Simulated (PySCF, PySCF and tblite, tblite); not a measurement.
# C₅H₇F₂NO: conformers and averaged spectra, part 3 of 3

PySCF and tblite. Atoms count from 0.

## (9) Shieldings, conformer 5: PBE0/pcSseg-1

What the job is given:

```
{"job": {"xc": "PBE0", "basis": "pcSseg-1", "kind": "nmr", "pop": false}, "charge": 0, "multiplicity": 1}
C     -1.540470     0.232085    -1.270205
N     -0.970443     0.012087     0.032566
C     -1.483373     0.542331     1.159796
O     -1.034427     0.385229     2.267396
C      0.222795    -0.806060     0.116957
C      1.458522    -0.025822    -0.229495
C      2.552014    -0.028383     0.504804
F      2.745599    -0.732539     1.608395
F      3.652277     0.657325     0.213978
H     -1.807976    -0.722061    -1.732225
H     -2.437825     0.840766    -1.178862
H     -0.835550     0.749026    -1.925515
H     -2.388958     1.144641     0.960726
H      0.115525    -1.654524    -0.568446
H      0.295858    -1.173929     1.143647
H      1.448832     0.588773    -1.114929
```

Output:

```text
coarse grid: 14096 points
cycle   1  E = -523.4970645280  dE =  1.565e+00  |g| = 1.018e+00  |ddm| = 3.569e+00
cycle   2  E = -522.8911936099  dE =  6.059e-01  |g| = 2.026e+00  |ddm| = 2.490e+00
cycle   3  E = -523.6793392604  dE = -7.881e-01  |g| = 2.916e-01  |ddm| = 1.974e+00
cycle   4  E = -523.6932590426  dE = -1.392e-02  |g| = 1.216e-01  |ddm| = 2.695e-01
cycle   5  E = -523.6960061621  dE = -2.747e-03  |g| = 3.248e-02  |ddm| = 1.014e-01
cycle   6  E = -523.6962279255  dE = -2.218e-04  |g| = 1.065e-02  |ddm| = 3.202e-02
cycle   7  E = -523.6962483950  dE = -2.047e-05  |g| = 2.851e-03  |ddm| = 8.098e-03
cycle   8  E = -523.6962499599  dE = -1.565e-06  |g| = 7.538e-04  |ddm| = 2.516e-03
final grid: 139056 points
cycle   9  E = -523.7712107562  dE = -3.256e-05  |g| = 1.275e-02  |ddm| = 2.762e-02
cycle  10  E = -523.7711257800  dE =  8.498e-05  |g| = 2.459e-02  |ddm| = 2.556e-02
cycle  11  E = -523.7712420802  dE = -1.163e-04  |g| = 2.732e-03  |ddm| = 1.844e-02
cycle  12  E = -523.7712435922  dE = -1.512e-06  |g| = 4.316e-04  |ddm| = 1.963e-03
cycle  13  E = -523.7712436161  dE = -2.385e-08  |g| = 1.566e-04  |ddm| = 3.669e-04
cycle  14  E = -523.7712436201  dE = -3.960e-09  |g| = 3.318e-05  |ddm| = 1.187e-04
cycle  15  E = -523.7712436203  dE = -1.993e-10  |g| = 1.493e-05  |ddm| = 3.409e-05
converged SCF energy = -523.7712436203

GIAO shielding tensors (ppm)
atom      isotropic    diamagn.    paramagn.     s11        s22        s33       span
  0 C      151.978     245.155     -93.177    129.487    140.467    185.979     56.491
  1 N      136.504     334.639    -198.135      9.830    169.744    229.939    220.110
  2 C       24.622     245.772    -221.150    -65.481     62.185     77.162    142.643
  3 O      -86.461     402.069    -488.530   -381.840   -199.370    321.826    703.666
  4 C      146.906     246.726     -99.819    118.212    150.864    171.643     53.431
  5 C      107.496     259.590    -152.094     41.907    118.857    161.724    119.817
  6 C       16.137     249.385    -233.248    -72.699     45.419     75.690    148.389
  7 F      255.891     474.242    -218.351    198.418    264.554    304.702    106.285
  8 F      254.601     471.354    -216.752    208.662    230.896    324.246    115.584
  9 H       28.992      29.075      -0.083     24.493     26.777     35.704     11.210
 10 H       28.508      29.581      -1.073     25.123     26.645     33.757      8.633
 11 H       28.739      30.395      -1.656     23.521     27.980     34.715     11.194
 12 H       23.721      28.387      -4.665     19.845     24.486     26.834      6.989
 13 H       28.739      31.091      -2.352     23.301     28.441     34.476     11.175
 14 H       26.356      31.951      -5.595     22.528     26.756     29.785      7.257
 15 H       27.318      32.363      -5.045     22.909     27.712     31.334      8.424
```

It took 23 s on 1 thread of Arm Neoverse V1, shared host; peak memory 0.83 GiB.

This run: HOMO -7.32 eV, LUMO 0.41 eV; dipole 4.82 D.

## (10) The ensemble: properties at PBE0/pcSseg-1

What the job is given:

```
{"job": {"study": "conf", "smiles": "CN(C=O)CC=C(F)F", "search": {"seed": 271, "n_embed": 150, "ff_keep": 22, "window": 3.0, "nmax": 10, "temps": [220, 260, 298.15, 340, 380], "t_ref": 298.15, "order": 0.001}, "level": {"nmr": {"xc": "PBE0", "basis": "pcSseg-1"}}, "kind": "conf"}, "charge": 0, "multiplicity": 1}
C     -1.118696    -1.038443     0.492623
N     -0.978777     0.070372    -0.414217
C     -1.934525     0.998024    -0.604478
O     -1.841959     1.947920    -1.343079
C      0.279629     0.186612    -1.125680
C      1.390382     0.603296    -0.208346
C      2.439370    -0.148687     0.054290
F      2.672099    -1.353419    -0.457904
F      3.434657     0.186123     0.866130
H     -0.383748    -0.973148     1.299145
H     -2.116694    -1.035003     0.925881
H     -0.966364    -1.980907    -0.039154
H     -2.840278     0.792109    -0.006185
H      0.129575     0.958186    -1.887858
H      0.518160    -0.767272    -1.605053
H      1.309571     1.563181     0.275178
```

Output:

```text
conformer  sym    E(xTB)   E(DFT)   G(298.15 K)  weight  dipole/D
    1     C1      0.000    0.000    0.000   0.6885    3.148
    2     C1      0.832    0.570    0.622   0.2411    2.850
    3     C1      0.941    2.217    2.520   0.0098    4.033
    4     C1      1.434    1.793    1.815   0.0322    3.752
    5     C1      1.745    2.038    1.887   0.0285    4.819

mean shielding (ppm) by class
class atoms           220 K      260 K   298.15 K      340 K      380 K
  0 C  0            153.893     154.09    154.237     154.36    154.448
  1 N  1            134.993    134.991    135.001    135.023     135.05
  2 C  2             24.632     24.645     24.648     24.645     24.638
  3 O  3            -79.603    -80.005    -80.376    -80.761      -81.1
  4 C  4            146.334    146.082    145.882    145.703    145.564
  5 C  5            104.594    104.588    104.599    104.623    104.654
  6 C  6             14.898     14.973     15.043     15.118     15.185
  7 F  7            261.141    261.013    260.901    260.791    260.698
  8 F  8            251.979    251.984    252.001    252.027    252.055
  9 H  9,10,11       28.782     28.777     28.773     28.769     28.766
 10 H  12            23.707     23.705     23.703     23.701     23.699
 11 H  13,14         27.502     27.518     27.531     27.543     27.552
 12 H  15             27.47     27.467     27.463     27.457     27.452
```

Wall time 2.2 min (1 thread of Arm Neoverse V1, shared host). This counts the runs that the step sums up.

The search (ETKDG and KDG, MMFF94s, GFN2-xTB) embedded 150 structures, kept 5 distinct ones after the force field and 5 after xTB; 5 were carried on (window 3.0 kcal/mol at the search's own energies). Energies: PBE0/pcSseg-1 with D3(BJ).

Conformer by conformer (298 K):

```tsv
no.	group	mirror pair	ΔE xTB	ΔE DFT	ΔG	weight (%)	μ (D)	C0–N1–C2–O3 (°)	C0–N1–C4–C5 (°)	N1–C4–C5–C6 (°)	A, B, C (GHz)
1	C1	yes	0.00	0.00	0.00	68.8	3.15	179	-71	116	3.36, 0.78, 0.71
2	C1	yes	0.83	0.57	0.62	24.1	2.85	1	74	-119	4.06, 0.70, 0.67
3	C1	yes	0.94	2.22	2.52	1.0	4.03	-178	-79	-12	2.61, 1.05, 1.01
4	C1	yes	1.43	1.79	1.81	3.2	3.75	-2	-83	-118	3.10, 0.77, 0.71
5	C1	yes	1.75	2.04	1.89	2.8	4.82	-180	81	131	2.74, 0.88, 0.75
```

Energies in kcal/mol. ΔG holds xTB vibrations and rotation, symmetry numbers and mirror pairs.

Weights (%) by temperature:

```tsv
no.	220 K	260 K	298 K	340 K	380 K
1	78.1	73.2	68.8	64.5	60.9
2	19.4	22.2	24.1	25.5	26.3
4	1.2	2.2	3.2	4.4	5.6
5	1.0	1.8	2.8	4.1	5.3
3	0.3	0.6	1.0	1.5	2.0
```

How the weights hang on the way they are made:

```tsv
scheme	1	2	4	5	3	mean μ (D)
DFT free energy	69	24	3	3	1	3.15
DFT energy, symmetry counted	67	26	3	2	2	3.14
DFT energy alone	67	26	3	2	2	3.14
xTB energy, symmetry counted	63	15	6	3	13	3.31
xTB free energy	67	15	6	5	8	3.29
lowest conformer only	100	0	0	0	0	3.15
equal weights	20	20	20	20	20	3.72
conformers found from three starts alone	92	0	4	4	0	3.24
```

Shifts against references run at the same level ($^{17}$O H2O 336.1, $^{13}$C TMS 186.9, $^{1}$H TMS 31.72, $^{19}$F CFCl3 170.9, $^{15}$N NH3 267.7 ppm of shielding), by class of atoms, at 298 K:

```tsv
atoms	environment	no. 1	no. 2	no. 4	average
C6	fully substituted alkene carbon	172.3	171.2	170.6	171.9
C2	amide carbonyl carbon	162.4	161.6	163.2	162.3
C5	alkene CH	82.1	83.4	81.9	82.3
C4	allylic sp3 CH2 bonded to N	39.2	45.7	45.3	41.0
C0	methyl carbon bonded to N	34.2	28.5	29.4	32.7
H12	hydrogen on an amide carbonyl carbon	8.00	8.04	8.12	8.01
H15	hydrogen on an alkene CH	4.26	4.17	4.74	4.25
H13, H14	hydrogen on an allylic sp3 CH2 bonded to N	4.29	3.91	3.91	4.19
H9, H10, H11	hydrogen on a methyl carbon bonded to N	2.91	3.02	3.04	2.94
N1	amide-type nitrogen	132.6	133.4	133.4	132.7
O3	amide-type carbonyl oxygen	414.2	420.5	427.8	416.5
F8	vinylic fluorine	-81.2	-80.2	-83.6	-81.1
F7	vinylic fluorine	-90.7	-88.3	-88.1	-90.0
```

Effective distances for nuclear Overhauser effects, ⟨r⁻⁶⟩^(−1/6) over all pairs of two classes (Å): H9···H12 2.67; H13···H15 2.73; H12···H13 2.91; H9···H13 3.08; H9···H15 3.57; H12···H15 3.84.

## (11) Shieldings, conformer 1: M06-2X/pcSseg-1

What the job is given:

```
{"job": {"xc": "M06-2X", "basis": "pcSseg-1", "kind": "nmr", "pop": false}, "charge": 0, "multiplicity": 1}
C     -1.118696    -1.038443     0.492623
N     -0.978777     0.070372    -0.414217
C     -1.934525     0.998024    -0.604478
O     -1.841959     1.947920    -1.343079
C      0.279629     0.186612    -1.125680
C      1.390382     0.603296    -0.208346
C      2.439370    -0.148687     0.054290
F      2.672099    -1.353419    -0.457904
F      3.434657     0.186123     0.866130
H     -0.383748    -0.973148     1.299145
H     -2.116694    -1.035003     0.925881
H     -0.966364    -1.980907    -0.039154
H     -2.840278     0.792109    -0.006185
H      0.129575     0.958186    -1.887858
H      0.518160    -0.767272    -1.605053
H      1.309571     1.563181     0.275178
```

Output:

```text
NotImplementedError: meta-GGA GIAO
```

It took 20 s on 1 thread of Arm Neoverse V1, shared host; peak memory 0.98 GiB.

Diagnosis: This response code has no terms for the kinetic-energy density, so it refuses meta-GGA functionals here. Cure: take a GGA or a hybrid, or another code.

## (12) Shieldings, conformer 2: M06-2X/pcSseg-1

What the job is given:

```
{"job": {"xc": "M06-2X", "basis": "pcSseg-1", "kind": "nmr", "pop": false}, "charge": 0, "multiplicity": 1}
C     -1.120090     0.629254     1.123938
N     -0.946627    -0.310726     0.040022
C     -1.639795    -1.465388     0.029871
O     -2.444846    -1.803693     0.860905
C      0.048339     0.010127    -0.954655
C      1.439607    -0.195434    -0.421353
C      2.332991     0.767946    -0.325182
F      2.150192     2.026742    -0.705889
F      3.561593     0.621839     0.150775
H     -1.878651     0.225989     1.792138
H     -0.186538     0.763903     1.673804
H     -1.449695     1.595767     0.737704
H     -1.397240    -2.086407    -0.853198
H     -0.078987     1.050299    -1.270465
H     -0.102662    -0.642153    -1.820329
H      1.704811    -1.179122    -0.069498
```

Output:

```text
NotImplementedError: meta-GGA GIAO
```

It took 20 s on 1 thread of Arm Neoverse V1, shared host; peak memory 0.83 GiB.

**What went wrong.** This response code has no terms for the kinetic-energy density, so it refuses meta-GGA functionals here. Cure: take a GGA or a hybrid, or another code.

## (13) Boltzmann average: properties at M06-2X/pcSseg-1 (faulty)

The job, as its differences from that of step 10:

```diff
@@ -1,2 +1,2 @@
-{"job": {"study": "conf", "smiles": "CN(C=O)CC=C(F)F", "search": {"seed": 271, "n_embed": 150, "ff_keep": 22, "window": 3.0, "nmax": 10, "temps": [220, 260, 298.15, 340, 380], "t_ref": 298.15, "order": 0.001}, "level": {"nmr": {"xc": "PBE0", "basis": "pcSseg-1"}}, "kind": "conf"}, "charge": 0, "multiplicity": 1}
+{"job": {"study": "conf", "smiles": "CN(C=O)CC=C(F)F", "search": {"seed": 271, "n_embed": 150, "ff_keep": 22, "window": 3.0, "nmax": 10, "temps": [220, 260, 298.15, 340, 380], "t_ref": 298.15, "order": 0.001}, "level": {"nmr": {"xc": "M06-2X", "basis": "pcSseg-1"}, "change": "functional unknown or not served for shieldings", "top": 3}, "kind": "conf"}, "charge": 0, "multiplicity": 1}
 C     -1.118696    -1.038443     0.492623
```

Output:

```text
no average
```

It took 41 s on 1 thread of Arm Neoverse V1, shared host. This counts the runs that the step sums up.

No conformer has a converged result at this level, so there is no average. The input was wrong on purpose: functional unknown or not served for shieldings.

## (14) What came out

This closing draws on all 3 parts.

| quantity | value |
| --- | --- |
| conformers | 5; the first in weight is no. 1 (C1), 69 % at 298 K |
| root-mean-square dipole | 3.17 D |
| averaged $^{13}$C shifts (PBE0/pcSseg-1) | 171.9, 162.3, 82.3, 41.0, 32.7 ppm |
| averaged $^{1}$H shifts (PBE0/pcSseg-1) | 8.01, 4.25, 4.19, 2.94 ppm |
| averaged $^{19}$F shifts (PBE0/pcSseg-1) | -81.1, -90.0 ppm |
| stages that failed or stayed incomplete | 3 |

In words: Conformer 1 leads with 69 % at 298 K, and its share goes from 78 % at 220 K to 61 % at 380 K. Among conformers over 5 %, C4 differs by 6.5 ppm, while the average moves by 0.8 ppm from 220 to 380 K. Where an open-chain amide-type bond turns slowly on the NMR time scale, such averages don't hold.
